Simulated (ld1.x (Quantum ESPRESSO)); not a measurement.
# An RRKJ potential for Lu, from input to tests

Do these settings give a usable potential? It is generated, then checked for transferability, scattering, ghosts and hardness.

The numbers are computed with ld1.x (Quantum ESPRESSO) 7.5 (PBE, scalar-relativistic, spin-unpolarised reference atom).

### 1 Settings

Typed settings, in words:

```
element                        : lutetium (Lu, Z = 71)
type                           : norm-conserving RRKJ (Kleinman–Bylander form)
frozen core                    : [Kr] 4d10
valence charge                 : 25
reference configuration        : 4f14 5s2 5p6 5d1 6s2 6p0
partial waves                  : 5p (bound): rc 1.95 bohr; 5d (bound): rc 2.60 bohr; 4f (bound): rc 1.15 bohr; 5s (bound): rc 1.35 bohr
occupied shells without a wave : 6s
local potential                : the s channel
core correction                : Bessel-smoothed model core inside 0.80 bohr
```

The outer shells as boxes (Hund's rule for the drawing; the calculation is spin-unpolarised):

```
[Kr] core
4d [↑↓][↑↓][↑↓][↑↓][↑↓]
4f [↑↓][↑↓][↑↓][↑↓][↑↓][↑↓][↑↓]
5s [↑↓]
5p [↑↓][↑↓][↑↓]
5d [↑ ][  ][  ][  ][  ]
6s [↑↓]
6p [  ][  ][  ]
```

### 2 Generating the potential

The input, Lu.in:

```
 &input
   title='Lu', zed=71., rel=1, dft='PBE', iswitch=3,
   config='[Xe] 4f14 5d1 6s2 6p0',
   nld=4, rlderiv=2.85, eminld=-6.0, emaxld=5.0, deld=0.02
 /
 &inputp
   pseudotype=2, tm=.false., lloc=0,
   nlcc=.true., new_core_ps=.true., rcore=0.80,
   file_pseudopw='Lu.UPF', file_wfcaegen='ae.wfc', file_wfcncgen='nc.wfc', file_beta='beta', file_chi='chi'
 /
4
5P  2  1   6.00   0.00  1.95  1.95  0.0
5D  3  2   1.00   0.00  2.60  2.60  0.0
4F  4  3  14.00   0.00  1.15  1.15  0.0
5S  1  0   2.00   0.00  1.35  1.35  0.0
 &test
   configts(1)='4f14 5s2 5p6 5d1 6s2 6p0'
 /
```

The run is started by

```sh
$ ld1.x < Lu.in > Lu.out
```

Output in Lu.out (without the banner and most projector matrices):

```text
     Program LD1 v.7.5
     --------------------------- All-electron run ----------------------------

     Lu
     scalar relativistic calculation

     atomic number is 71.00
     dft =PBE   lsd =0 sic =0 latt =0  beta=0.20 tr2=1.0E-14
     Exchange-correlation= PBE
                           (   1   4   3   4   0   0   0)
     mesh =1271 r(mesh) = 100.71756 a.u. xmin = -7.00 dx = 0.01250
     1 Ry =  13.60569312 eV, c = 137.03599908

     n l     nl                  e(Ry)          e(Ha)          e(eV)
     1 0     1S 1( 2.00)     -4648.5360     -2324.2680    -63246.5547
     2 0     2S 1( 2.00)      -791.2845      -395.6422    -10765.9736
     2 1     2P 1( 6.00)      -696.0548      -348.0274     -9470.3078
     3 0     3S 1( 2.00)      -179.3236       -89.6618     -2439.8215
     3 1     3P 1( 6.00)      -150.7516       -75.3758     -2051.0794
     4 0     4S 1( 2.00)       -35.6988       -17.8494      -485.7065
     4 1     4P 1( 6.00)       -26.3256       -13.1628      -358.1779
     3 2     3D 1(10.00)      -116.4756       -58.2378     -1584.7315
     5 0     5S 1( 2.00)        -4.4877        -2.2439       -61.0585
     5 1     5P 1( 6.00)        -2.3270        -1.1635       -31.6611
     4 2     4D 1(10.00)       -14.1055        -7.0527      -191.9148
     4 3     4F 1(14.00)        -0.7073        -0.3537        -9.6238
     5 2     5D 1( 1.00)        -0.1286        -0.0643        -1.7493
     6 0     6S 1( 2.00)        -0.3424        -0.1712        -4.6591
     6 1     6P 1( 0.00)        -0.0988        -0.0494        -1.3448

     final scf error:  8.3E-15 reached in  37 iterations

     Etot =  -29126.697660 Ry,  -14563.348830 Ha, -396288.910042 eV

     Ekin =   31830.985536 Ry,   15915.492768 Ha,  433082.621009 eV
     Encl =  -71781.075823 Ry,  -35890.537911 Ha, -976631.289685 eV
     Eh   =   11423.681959 Ry,    5711.840979 Ha,  155427.111063 eV
     Exc  =    -600.289331 Ry,    -300.144666 Ha,   -8167.352428 eV

     normalization and overlap integrals

     s(1S/1S) =  1.000000  <r> =   0.0193  <r2> =    0.0005  r(max) =   0.0121
     s(2S/2S) =  1.000000  <r> =   0.0818  <r2> =    0.0079  r(max) =   0.0689
     s(2P/2P) =  1.000000  <r> =   0.0729  <r2> =    0.0065  r(max) =   0.0564
     s(3S/3S) =  1.000000  <r> =   0.2126  <r2> =    0.0517  r(max) =   0.1969
     s(3P/3P) =  1.000000  <r> =   0.2123  <r2> =    0.0523  r(max) =   0.1920
     s(4S/4S) =  1.000000  <r> =   0.4779  <r2> =    0.2579  r(max) =   0.4437
     s(4P/4P) =  1.000000  <r> =   0.5078  <r2> =    0.2935  r(max) =   0.4664
     s(3D/3D) =  1.000000  <r> =   0.1925  <r2> =    0.0434  r(max) =   0.1572
     s(5S/5S) =  1.000000  <r> =   1.1711  <r2> =    1.5453  r(max) =   1.0380
     s(5P/5P) =  1.000000  <r> =   1.3946  <r2> =    2.2180  r(max) =   1.1910
     s(4D/4D) =  1.000000  <r> =   0.5475  <r2> =    0.3481  r(max) =   0.4782
     s(4F/4F) =  1.000000  <r> =   0.7246  <r2> =    0.7011  r(max) =   0.4664
     s(5D/5D) =  1.000000  <r> =   2.9304  <r2> =   11.0633  r(max) =   1.8447
     s(6S/6S) =  1.000000  <r> =   3.6444  <r2> =   15.1664  r(max) =   3.0797
     s(6P/6P) =  1.000000  <r> =   5.3952  <r2> =   33.9240  r(max) =   4.2623

     ------------------------ End of All-electron run ------------------------

     --------------------- Generating NC pseudopotential ---------------------

      Generating local pot.: lloc=0, matching radius rcloc =   1.3500

      Computing core charge for nlcc:

       r > 0.81 : true rho core
      Core charge pseudized with two Bessel functions
      Integrated core pseudo-charge :  24.02

      Wfc   5P  rcut= 1.939  Estimated cut-off energy=       48.41 Ry
      This function has    0 nodes for 0 < r <    1.939

      Wfc   5D  rcut= 2.618  Estimated cut-off energy=       33.84 Ry
      This function has    0 nodes for 0 < r <    2.618

      Wfc   4F  rcut= 1.147  Estimated cut-off energy=      226.19 Ry
      This function has    0 nodes for 0 < r <    1.147

     ------------------- End of pseudopotential generation -------------------

     [... the all-electron block is printed once more ...]


     Computing logarithmic derivative in   2.83939
     Message from routine compute phi:
     negative determinant

      ld=  -0.774128 f2ae -2.236508 faenor  0.605799
     Computing logarithmic derivative in   2.83939
     Computing the partial wave expansion
       no projector for channel:   0
     R is outside the sphere for l=    1 j= 0.00
     R is outside the sphere for l=    2 j= 0.00
     R is outside the sphere for l=    3 j= 0.00

     ---------------------- Testing the pseudopotential ----------------------

     Lu
     scalar relativistic calculation

     atomic number is 71.00   valence charge is 25.00
     dft =PBE   lsd =0 sic =0 latt =0  beta=0.20 tr2=1.0E-14
     mesh =1271 r(mesh) = 100.71756 xmin = -7.00 dx = 0.01250

     n l     nl             e AE (Ry)        e PS (Ry)    De AE-PS (Ry)
     4 3     4F   1(14.00)       -0.70733       -0.70733        0.00000
     1 0     5S   1( 2.00)       -4.48772       -4.48775        0.00003
     2 1     5P   1( 6.00)       -2.32704       -2.32705        0.00000
     3 2     5D   1( 1.00)       -0.12857       -0.12857       -0.00000
     2 0     6S   1( 2.00)       -0.34244       -0.35070        0.00827  !
     3 1     6P   1( 0.00)       -0.09884       -0.09995        0.00111

     eps = 2.1E-15  iter = 16

     Etot =  -29126.697660 Ry,  -14563.348830 Ha, -396288.910042 eV
     Etotps =  -608.529969 Ry,    -304.264984 Ha,   -8279.472010 eV

     Ekin =     508.050061 Ry,     254.025031 Ha,    6912.373228 eV
     Encl =   -1030.186691 Ry,    -515.093345 Ha,  -14016.403971 eV
     Ehrt =     498.478895 Ry,     249.239448 Ha,    6782.150880 eV
     Ecxc =    -148.433652 Ry,     -74.216826 Ha,   -2019.542713 eV
     (Ecc =     -85.031264 Ry,     -42.515632 Ha,   -1156.909284 eV)
     Epseu=    -436.438583 Ry,    -218.219292 Ha,   -5938.049434 eV

     ---------------------- End of pseudopotential test ----------------------
```

Run time: 8.4 s. Hardware: 1 thread of Neoverse-V2, shared host. This counts the later configuration tests of the new file too.

All-electron and pseudo partial waves u(r) = r·R(r), from the program's wave files:

| r (bohr) | 5s AE | 5s PS |
| --- | --- | --- |
| 0.130 | 0.3201 | 0.0767 |
| 0.260 | -0.1409 | 0.1658 |
| 0.390 | -0.5789 | 0.2808 |
| 0.520 | -0.2068 | 0.4337 |
| 0.650 | 0.3667 | 0.6262 |
| 0.780 | 0.7994 | 0.8340 |
| 0.910 | 1.0277 | 1.0029 |
| 1.040 | 1.0923 | 1.0781 |
| 1.170 | 1.0509 | 1.0488 |
| 1.300 | 0.9516 | 0.9516 |
| 1.430 | 0.8278 | 0.8278 |
| 1.560 | 0.7003 | 0.7003 |
| 1.690 | 0.5804 | 0.5804 |
| 1.820 | 0.4738 | 0.4738 |
| 1.950 | 0.3823 | 0.3823 |
| 2.080 | 0.3058 | 0.3058 |
| 2.210 | 0.2428 | 0.2428 |
| 2.340 | 0.1916 | 0.1916 |
| 2.470 | 0.1507 | 0.1507 |
| 2.600 | 0.1180 | 0.1180 |
| 2.730 | 0.0921 | 0.0921 |
| 2.860 | 0.0717 | 0.0717 |
| 2.990 | 0.0558 | 0.0558 |
| 3.120 | 0.0433 | 0.0433 |
| 3.250 | 0.0335 | 0.0335 |
| 3.380 | 0.0259 | 0.0259 |

(Continued in part 2 of 2.)
